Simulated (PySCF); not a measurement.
# C₃H₂F₂OSi: core binding energies at several levels of theory, part 2 of 4

PySCF 2.14.0. Atoms count from 0. Earlier steps stand in the parts before.

### 5 X-ray photoelectron lines: PBE0, X2C

The job: settings as JSON, then the geometry in Å.

```
{"job": {"kind": "xps", "xc": "PBE0"}, "charge": 0, "multiplicity": 1}
C      2.256203     0.723391     0.217555
C      1.388247    -0.033986    -0.164822
C      0.264334    -0.835995    -0.598076
O      0.355148    -1.999014    -0.934645
Si    -1.474723    -0.025987    -0.633707
F     -1.849690     0.474054     0.851759
F     -1.440468     1.280062    -1.577660
H      3.041054     1.377581     0.554736
H     -2.484985    -0.983739    -1.122168
```

Level: delta-SCF UKS PBE0, pcX-2 on the ionised atom, pcseg-1 elsewhere, spin-free X2C.

Log:

```text
ground state, core basis on atom 0 (C), 143 functions
  cycle   1  E = -679.98058633  |g| = 9.46e-01
  cycle   2  E = -679.48262720  |g| = 1.87e+00
  cycle   3  E = -680.14338479  |g| = 2.48e-01
  cycle   4  E = -680.15490886  |g| = 9.69e-02
  cycle   5  E = -680.15656262  |g| = 1.94e-02
  cycle   6  E = -680.15663756  |g| = 8.05e-03
  cycle   7  E = -680.15665135  |g| = 3.80e-03
  cycle   8  E = -680.15665388  |g| = 9.34e-04
  cycle   9  E = -680.15665308  |g| = 2.54e-04
  E(ground) = -680.15716009 Eh
hole in C 1s of atom 0
  cycle   1  E = -668.88217252  |g| = 1.51e+00
  cycle   2  E = -667.53151392  |g| = 2.07e+00
  cycle   3  E = -669.18137179  |g| = 7.44e-01
  cycle   4  E = -669.37254005  |g| = 4.42e-01
  cycle   5  E = -669.43135710  |g| = 2.10e-01
  cycle   6  E = -669.44973492  |g| = 5.41e-02
  cycle   7  E = -669.45120408  |g| = 2.15e-02
  cycle   8  E = -669.45158485  |g| = 7.95e-03
  cycle   9  E = -669.45175900  |g| = 5.09e-03
  cycle  10  E = -669.45192196  |g| = 2.21e-03
  cycle  11  E = -669.45194207  |g| = 1.15e-03
  cycle  12  E = -669.45194545  |g| = 8.00e-04
  cycle  13  E = -669.45194725  |g| = 3.38e-04
  E(ion) = -669.45246091 Eh   <S^2> = 0.8144   hole on atom = 1.000   binding energy = 291.290 eV
ground state, core basis on atom 1 (C), 143 functions
  cycle   1  E = -680.15845771  |g| = 6.28e-02
  cycle   2  E = -680.15782675  |g| = 5.58e-02
  cycle   3  E = -680.15807267  |g| = 4.61e-02
  cycle   4  E = -680.15861238  |g| = 1.77e-03
  cycle   5  E = -680.15861200  |g| = 4.07e-04
  E(ground) = -680.15909779 Eh
hole in C 1s of atom 1
  cycle   1  E = -668.89406537  |g| = 1.52e+00
  cycle   2  E = -667.98496998  |g| = 1.98e+00
  cycle   3  E = -669.22100944  |g| = 7.48e-01
  cycle   4  E = -669.41398577  |g| = 3.06e-01
  cycle   5  E = -669.44664319  |g| = 1.15e-01
  cycle   6  E = -669.45175020  |g| = 3.80e-02
  cycle   7  E = -669.45256680  |g| = 8.85e-03
  cycle   8  E = -669.45269702  |g| = 5.72e-03
  cycle   9  E = -669.45279478  |g| = 4.26e-03
  cycle  10  E = -669.45286018  |g| = 1.70e-03
  cycle  11  E = -669.45286722  |g| = 5.48e-04
  cycle  12  E = -669.45286842  |g| = 2.66e-04
  E(ion) = -669.45335900 Eh   <S^2> = 0.8068   hole on atom = 1.000   binding energy = 291.318 eV
ground state, core basis on atom 2 (C), 143 functions
  cycle   1  E = -680.15969825  |g| = 6.35e-02
  cycle   2  E = -680.15951819  |g| = 4.18e-02
  cycle   3  E = -680.15960706  |g| = 3.69e-02
  cycle   4  E = -680.15984767  |g| = 9.65e-03
  cycle   5  E = -680.15986965  |g| = 6.18e-04
  cycle   6  E = -680.15986945  |g| = 1.75e-04
  E(ground) = -680.16029079 Eh
hole in C 1s of atom 2
  cycle   1  E = -668.80737640  |g| = 1.51e+00
  cycle   2  E = -667.47748789  |g| = 2.10e+00
  cycle   3  E = -669.05840300  |g| = 7.29e-01
  cycle   4  E = -669.17163705  |g| = 6.22e-01
  cycle   5  E = -669.35393559  |g| = 1.38e-01
  cycle   6  E = -669.35903937  |g| = 7.58e-02
  cycle   7  E = -669.36145853  |g| = 2.51e-02
  cycle   8  E = -669.36181056  |g| = 6.74e-03
  cycle   9  E = -669.36188314  |g| = 5.06e-03
  cycle  10  E = -669.36195911  |g| = 3.54e-03
  cycle  11  E = -669.36210780  |g| = 2.55e-03
  cycle  12  E = -669.36221220  |g| = 1.59e-03
  cycle  13  E = -669.36226896  |g| = 8.36e-04
  cycle  14  E = -669.36227650  |g| = 2.67e-04
  E(ion) = -669.36268654 Eh   <S^2> = 0.8269   hole on atom = 1.000   binding energy = 293.818 eV
ground state, core basis on atom 3 (O), 143 functions
  cycle   1  E = -680.18061045  |g| = 9.73e-02
  cycle   2  E = -680.17920306  |g| = 9.77e-02
  cycle   3  E = -680.18028585  |g| = 6.16e-02
  cycle   4  E = -680.18098000  |g| = 3.35e-03
  cycle   5  E = -680.18098244  |g| = 8.25e-04
  cycle   6  E = -680.18098243  |g| = 3.87e-04
  E(ground) = -680.18134293 Eh
hole in O 1s of atom 3
  cycle   1  E = -659.56838194  |g| = 2.23e+00
  cycle   2  E = -658.73769591  |g| = 2.32e+00
  cycle   3  E = -660.11717416  |g| = 7.19e-01
  cycle   4  E = -660.18084431  |g| = 6.18e-01
  cycle   5  E = -660.40659791  |g| = 1.23e-01
  cycle   6  E = -660.41293694  |g| = 5.29e-02
  cycle   7  E = -660.41437225  |g| = 1.12e-02
  cycle   8  E = -660.41443192  |g| = 2.73e-03
  cycle   9  E = -660.41443912  |g| = 1.43e-03
  cycle  10  E = -660.41444204  |g| = 8.38e-04
  cycle  11  E = -660.41444556  |g| = 4.67e-04
  E(ion) = -660.41478979 Eh   <S^2> = 0.7647   hole on atom = 1.000   binding energy = 537.875 eV
ground state, core basis on atom 4 (Si), 154 functions
  cycle   1  E = -680.23753241  |g| = 2.20e-01
  cycle   2  E = -680.23579148  |g| = 1.20e-01
  cycle   3  E = -680.23411573  |g| = 1.49e-01
  cycle   4  E = -680.23846766  |g| = 1.45e-02
  cycle   5  E = -680.23850047  |g| = 3.24e-03
  cycle   6  E = -680.23850158  |g| = 4.13e-04
  E(ground) = -680.23842526 Eh
hole in Si 1s of atom 4
  cycle   1  E = -611.28942381  |g| = 4.38e+00
  cycle   2  E = -611.53654055  |g| = 2.01e+00
  cycle   3  E = -611.91839997  |g| = 1.01e+00
  cycle   4  E = -612.25202331  |g| = 4.92e-01
  cycle   5  E = -612.33029696  |g| = 1.90e-01
  cycle   6  E = -612.34465028  |g| = 5.86e-02
  cycle   7  E = -612.34587795  |g| = 1.28e-02
  cycle   8  E = -612.34590357  |g| = 1.07e-02
  cycle   9  E = -612.34596072  |g| = 1.37e-03
  cycle  10  E = -612.34596262  |g| = 2.78e-04
  E(ion) = -612.34588338 Eh   <S^2> = 0.7518   hole on atom = 1.000   binding energy = 1847.450 eV
hole in Si 2p of atom 4
  cycle   1  E = -675.90878298  |g| = 1.23e+00
  cycle   2  E = -675.86322311  |g| = 1.05e+00
  cycle   3  E = -676.13199194  |g| = 4.78e-01
  cycle   4  E = -676.21261503  |g| = 1.46e-01
  cycle   5  E = -676.21937726  |g| = 7.11e-02
  cycle   6  E = -676.22126366  |g| = 1.95e-02
  cycle   7  E = -676.22141276  |g| = 4.76e-03
  cycle   8  E = -676.22142142  |g| = 2.81e-03
  cycle   9  E = -676.22142548  |g| = 5.49e-04
  cycle  10  E = -676.22142573  |g| = 1.82e-04
  E(ion) = -676.22135204 Eh   <S^2> = 0.7531   hole on atom = 1.003   binding energy = 109.310 eV
  2p3/2 = 109.158 eV   2p1/2 = 109.780 eV
ground state, core basis on atom 5 (F), 143 functions
  cycle   1  E = -680.20589423  |g| = 1.12e-01
  cycle   2  E = -680.20571982  |g| = 5.19e-02
  cycle   3  E = -680.20571714  |g| = 5.18e-02
  cycle   4  E = -680.20611561  |g| = 7.91e-03
  cycle   5  E = -680.20612901  |g| = 2.14e-03
  cycle   6  E = -680.20612888  |g| = 2.21e-04
  E(ground) = -680.20649513 Eh
hole in F 1s of atom 5
  cycle   1  E = -653.86373058  |g| = 2.60e+00
  cycle   2  E = -653.95528880  |g| = 2.01e+00
  cycle   3  E = -654.70217771  |g| = 4.20e-01
  cycle   4  E = -654.63747877  |g| = 5.58e-01
  cycle   5  E = -654.76558820  |g| = 6.04e-02
  cycle   6  E = -654.76676074  |g| = 3.02e-02
  cycle   7  E = -654.76704082  |g| = 1.11e-02
  cycle   8  E = -654.76709801  |g| = 3.90e-03
  cycle   9  E = -654.76710631  |g| = 9.71e-04
  cycle  10  E = -654.76710586  |g| = 2.71e-04
  E(ion) = -654.76734600 Eh   <S^2> = 0.7552   hole on atom = 1.000   binding energy = 692.235 eV
```

It took 58 s on 1 thread of Arm Neoverse V1, shared host; peak memory 0.62 GiB.

The holes in one table. −ε is the ground-state orbital energy:

```
       hole  stands for                  environment  ΔSCF (eV; 2p as the shell's mean)  −ε (eV)   ⟨S²⟩
  C1s on C0          C0       terminal alkyne carbon                             291.29    279.8  0.814
  C1s on C1          C1                alkyne carbon                             291.32    279.5  0.807
  C1s on C2          C2              carbonyl carbon                             293.82    281.9  0.827
  O1s on O3          O3              carbonyl oxygen                             537.88    524.1  0.765
Si1s on Si4         Si4  silicon bonded to C, 2 F, H                            1847.45   1809.2  0.752
Si2p on Si4         Si4  silicon bonded to C, 2 F, H                             109.37    101.9  0.753
  F1s on F5      F5, F6        fluorine bonded to Si                             692.23    675.0  0.755
```

Each hole run stands for the others of its class of like atoms.

With the spin-orbit splitting: Si4 2p3/2 109.16, 2p1/2 109.78 eV. The table gives each 2p level as the mean over the whole 2p shell (two parts 2p3/2, one part 2p1/2), which differs a little from the single hole in the log.

### 6 Core-electron binding energies: PBE, X2C

Settings changed since step 5:

```diff
@@ -1,2 +1,2 @@
-{"job": {"kind": "xps", "xc": "PBE0"}, "charge": 0, "multiplicity": 1}
+{"job": {"kind": "xps", "xc": "PBE"}, "charge": 0, "multiplicity": 1}
 C      2.256203     0.723391     0.217555
```

Level: delta-SCF UKS PBE, pcX-2 on the ionised atom, pcseg-1 elsewhere, spin-free X2C.

Log:

```text
ground state, core basis on atom 0 (C), 143 functions
  cycle   1  E = -679.95092920  |g| = 1.00e+00
  cycle   2  E = -678.77317042  |g| = 2.57e+00
  cycle   3  E = -680.08780595  |g| = 4.93e-01
  cycle   4  E = -680.13661912  |g| = 1.97e-01
  cycle   5  E = -680.13943589  |g| = 1.52e-01
  cycle   6  E = -680.14521055  |g| = 3.94e-02
  cycle   7  E = -680.14556272  |g| = 8.10e-03
  cycle   8  E = -680.14557727  |g| = 2.49e-03
  cycle   9  E = -680.14557821  |g| = 7.32e-04
  cycle  10  E = -680.14558060  |g| = 1.45e-04
  E(ground) = -680.14624987 Eh
hole in C 1s of atom 0
  cycle   1  E = -668.88745449  |g| = 1.52e+00
  cycle   2  E = -664.79982371  |g| = 2.85e+00
  cycle   3  E = -668.74531058  |g| = 1.17e+00
  cycle   4  E = -669.16576073  |g| = 8.34e-01
  cycle   5  E = -669.38392523  |g| = 3.92e-01
  cycle   6  E = -669.45488324  |g| = 8.84e-02
  cycle   7  E = -669.45706301  |g| = 5.99e-02
  cycle   8  E = -669.45846455  |g| = 1.96e-02
  cycle   9  E = -669.45866077  |g| = 5.76e-03
  cycle  10  E = -669.45867555  |g| = 2.46e-03
  cycle  11  E = -669.45868012  |g| = 8.95e-04
  cycle  12  E = -669.45868034  |g| = 3.66e-04
  E(ion) = -669.45936151 Eh   <S^2> = 0.7853   hole on atom = 1.000   binding energy = 290.805 eV
ground state, core basis on atom 1 (C), 143 functions
  cycle   1  E = -680.14695430  |g| = 7.80e-02
  cycle   2  E = -680.14457472  |g| = 1.00e-01
  cycle   3  E = -680.14518118  |g| = 8.64e-02
  cycle   4  E = -680.14710223  |g| = 1.75e-02
  cycle   5  E = -680.14717727  |g| = 4.25e-03
  cycle   6  E = -680.14718242  |g| = 5.21e-04
  cycle   7  E = -680.14717998  |g| = 2.05e-04
  E(ground) = -680.14782081 Eh
hole in C 1s of atom 1
  cycle   1  E = -668.89777055  |g| = 1.53e+00
  cycle   2  E = -665.47732443  |g| = 2.76e+00
  cycle   3  E = -669.02053721  |g| = 9.06e-01
  cycle   4  E = -668.97969397  |g| = 1.02e+00
  cycle   5  E = -669.43689487  |g| = 2.27e-01
  cycle   6  E = -669.44889217  |g| = 1.55e-01
  cycle   7  E = -669.45807546  |g| = 2.51e-02
  cycle   8  E = -669.45836557  |g| = 4.97e-03
  cycle   9  E = -669.45838256  |g| = 3.40e-03
  cycle  10  E = -669.45838855  |g| = 2.62e-03
  cycle  11  E = -669.45839327  |g| = 9.66e-04
  cycle  12  E = -669.45839454  |g| = 3.40e-04
  E(ion) = -669.45904462 Eh   <S^2> = 0.7818   hole on atom = 1.000   binding energy = 290.856 eV
ground state, core basis on atom 2 (C), 143 functions
  cycle   1  E = -680.14784423  |g| = 7.84e-02
  cycle   2  E = -680.14680435  |g| = 7.91e-02
  cycle   3  E = -680.14677800  |g| = 8.00e-02
  cycle   4  E = -680.14789577  |g| = 2.57e-02
  cycle   5  E = -680.14806168  |g| = 5.96e-03
  cycle   6  E = -680.14807160  |g| = 1.35e-03
  cycle   7  E = -680.14807055  |g| = 4.31e-04
  E(ground) = -680.14862314 Eh
hole in C 1s of atom 2
  cycle   1  E = -668.81794130  |g| = 1.52e+00
  cycle   2  E = -665.63016535  |g| = 2.76e+00
  cycle   3  E = -668.60925013  |g| = 1.24e+00
  cycle   4  E = -668.85384258  |g| = 9.60e-01
  cycle   5  E = -669.21754708  |g| = 5.41e-01
  cycle   6  E = -669.36542792  |g| = 1.54e-01
  cycle   7  E = -669.36620570  |g| = 1.38e-01
  cycle   8  E = -669.37591866  |g| = 3.37e-02
  cycle   9  E = -669.37630864  |g| = 1.42e-02
  cycle  10  E = -669.37643037  |g| = 3.16e-03
  cycle  11  E = -669.37643415  |g| = 1.57e-03
  cycle  12  E = -669.37643544  |g| = 9.11e-04
  cycle  13  E = -669.37643580  |g| = 2.29e-04
  E(ion) = -669.37698705 Eh   <S^2> = 0.7678   hole on atom = 1.000   binding energy = 293.111 eV
ground state, core basis on atom 3 (O), 143 functions
  cycle   1  E = -680.16914676  |g| = 1.23e-01
  cycle   2  E = -680.16249625  |g| = 1.92e-01
  cycle   3  E = -680.16747542  |g| = 1.08e-01
  cycle   4  E = -680.16960291  |g| = 2.62e-02
  cycle   5  E = -680.16977570  |g| = 6.08e-03
  cycle   6  E = -680.16978527  |g| = 1.52e-03
  cycle   7  E = -680.16978729  |g| = 5.89e-04
  cycle   8  E = -680.16978832  |g| = 1.31e-04
  E(ground) = -680.17027414 Eh
hole in O 1s of atom 3
  cycle   1  E = -659.57092076  |g| = 2.25e+00
  cycle   2  E = -657.65043456  |g| = 2.84e+00
  cycle   3  E = -659.58458634  |g| = 1.17e+00
  cycle   4  E = -659.90880859  |g| = 8.78e-01
  cycle   5  E = -660.33843263  |g| = 3.70e-01
  cycle   6  E = -660.39763175  |g| = 1.84e-01
  cycle   7  E = -660.41531336  |g| = 4.16e-02
  cycle   8  E = -660.41601598  |g| = 1.65e-02
  cycle   9  E = -660.41610686  |g| = 8.91e-03
  cycle  10  E = -660.41614025  |g| = 3.02e-03
  cycle  11  E = -660.41614590  |g| = 7.52e-04
  cycle  12  E = -660.41614642  |g| = 1.15e-04
  E(ion) = -660.41661348 Eh   <S^2> = 0.7608   hole on atom = 1.000   binding energy = 537.524 eV
ground state, core basis on atom 4 (Si), 154 functions
  cycle   1  E = -680.22603517  |g| = 2.78e-01
  cycle   2  E = -680.22095809  |g| = 1.78e-01
  cycle   3  E = -680.20484020  |g| = 3.26e-01
  cycle   4  E = -680.22679912  |g| = 4.35e-02
  cycle   5  E = -680.22703573  |g| = 2.53e-02
  cycle   6  E = -680.22718658  |g| = 6.60e-03
  cycle   7  E = -680.22719684  |g| = 1.72e-03
  cycle   8  E = -680.22719701  |g| = 4.44e-04
  E(ground) = -680.22708811 Eh
hole in Si 1s of atom 4
  cycle   1  E = -611.32055113  |g| = 4.42e+00
  cycle   2  E = -606.18674137  |g| = 3.51e+00
  cycle   3  E = -565.58879865  |g| = 5.72e+00
  cycle   4  E = -610.97906119  |g| = 1.77e+00
  cycle   5  E = -611.84435239  |g| = 1.21e+00
  cycle   6  E = -612.20429039  |g| = 6.54e-01
  cycle   7  E = -612.35202414  |g| = 2.85e-01
  cycle   8  E = -612.34942019  |g| = 2.54e-01
  cycle   9  E = -612.38848313  |g| = 3.16e-02
  cycle  10  E = -612.38893274  |g| = 9.21e-03
  cycle  11  E = -612.38897615  |g| = 3.63e-03
  cycle  12  E = -612.38898158  |g| = 1.06e-03
  cycle  13  E = -612.38898322  |g| = 3.10e-04
  E(ion) = -612.38887391 Eh   <S^2> = 0.7514   hole on atom = 1.000   binding energy = 1845.972 eV
hole in Si 2p of atom 4
  cycle   1  E = -675.91543694  |g| = 1.24e+00
  cycle   2  E = -672.48147974  |g| = 2.54e+00
  cycle   3  E = -675.87701364  |g| = 7.75e-01
  cycle   4  E = -676.17228365  |g| = 3.76e-01
  cycle   5  E = -676.16039008  |g| = 3.89e-01
  cycle   6  E = -676.22929431  |g| = 9.33e-02
  cycle   7  E = -676.23323456  |g| = 2.75e-02
  cycle   8  E = -676.23323350  |g| = 2.31e-02
  cycle   9  E = -676.23350276  |g| = 9.02e-03
  cycle  10  E = -676.23353855  |g| = 2.62e-03
  cycle  11  E = -676.23354139  |g| = 4.76e-04
  E(ion) = -676.23343889 Eh   <S^2> = 0.7520   hole on atom = 1.002   binding energy = 108.673 eV
  2p3/2 = 108.526 eV   2p1/2 = 109.157 eV
ground state, core basis on atom 5 (F), 143 functions
  cycle   1  E = -680.19414086  |g| = 1.41e-01
  cycle   2  E = -680.19322629  |g| = 8.82e-02
  cycle   3  E = -680.19253560  |g| = 1.07e-01
  cycle   4  E = -680.19429745  |g| = 3.04e-02
  cycle   5  E = -680.19451235  |g| = 6.72e-03
  cycle   6  E = -680.19452335  |g| = 2.32e-03
  cycle   7  E = -680.19452436  |g| = 6.62e-04
  cycle   8  E = -680.19452250  |g| = 9.21e-05
  E(ground) = -680.19498640 Eh
hole in F 1s of atom 5
  cycle   1  E = -653.86000681  |g| = 2.62e+00
  cycle   2  E = -652.99203816  |g| = 2.59e+00
  cycle   3  E = -654.12760809  |g| = 1.18e+00
  cycle   4  E = -654.30764236  |g| = 9.96e-01
  cycle   5  E = -654.71841436  |g| = 3.09e-01
  cycle   6  E = -654.72730474  |g| = 2.89e-01
  cycle   7  E = -654.76397398  |g| = 1.04e-01
  cycle   8  E = -654.76921173  |g| = 2.27e-02
  cycle   9  E = -654.76944333  |g| = 7.66e-03
  cycle  10  E = -654.76946754  |g| = 2.27e-03
  cycle  11  E = -654.76946887  |g| = 5.66e-04
  cycle  12  E = -654.76946952  |g| = 7.49e-05
  E(ion) = -654.76976874 Eh   <S^2> = 0.7543   hole on atom = 1.000   binding energy = 691.855 eV
```

Run time: 26 s. Hardware: 1 thread of Arm Neoverse V1, shared host; peak memory 0.57 GiB.

The holes in one table. −ε is the ground-state orbital energy:

```csv
hole,stands for,environment,ΔSCF (eV; 2p as the shell's mean),−ε (eV),⟨S²⟩
C1s on C0,C0,terminal alkyne carbon,290.81,270.5,0.785
C1s on C1,C1,alkyne carbon,290.86,270.2,0.782
C1s on C2,C2,carbonyl carbon,293.11,272.4,0.768
O1s on O3,O3,carbonyl oxygen,537.52,511.5,0.761
Si1s on Si4,Si4,"silicon bonded to C, 2 F, H",1845.97,1785.7,0.751
Si2p on Si4,Si4,"silicon bonded to C, 2 F, H",108.74,96.1,0.752
F1s on F5,"F5, F6",fluorine bonded to Si,691.86,661.0,0.754
```

Each hole run stands for the others of its class of like atoms.

With the spin-orbit splitting: Si4 2p3/2 108.53, 2p1/2 109.16 eV. The table gives each 2p level as the mean over the whole 2p shell (two parts 2p3/2, one part 2p1/2), which differs a little from the single hole in the log.

(Part 2 of 4 ends here.)
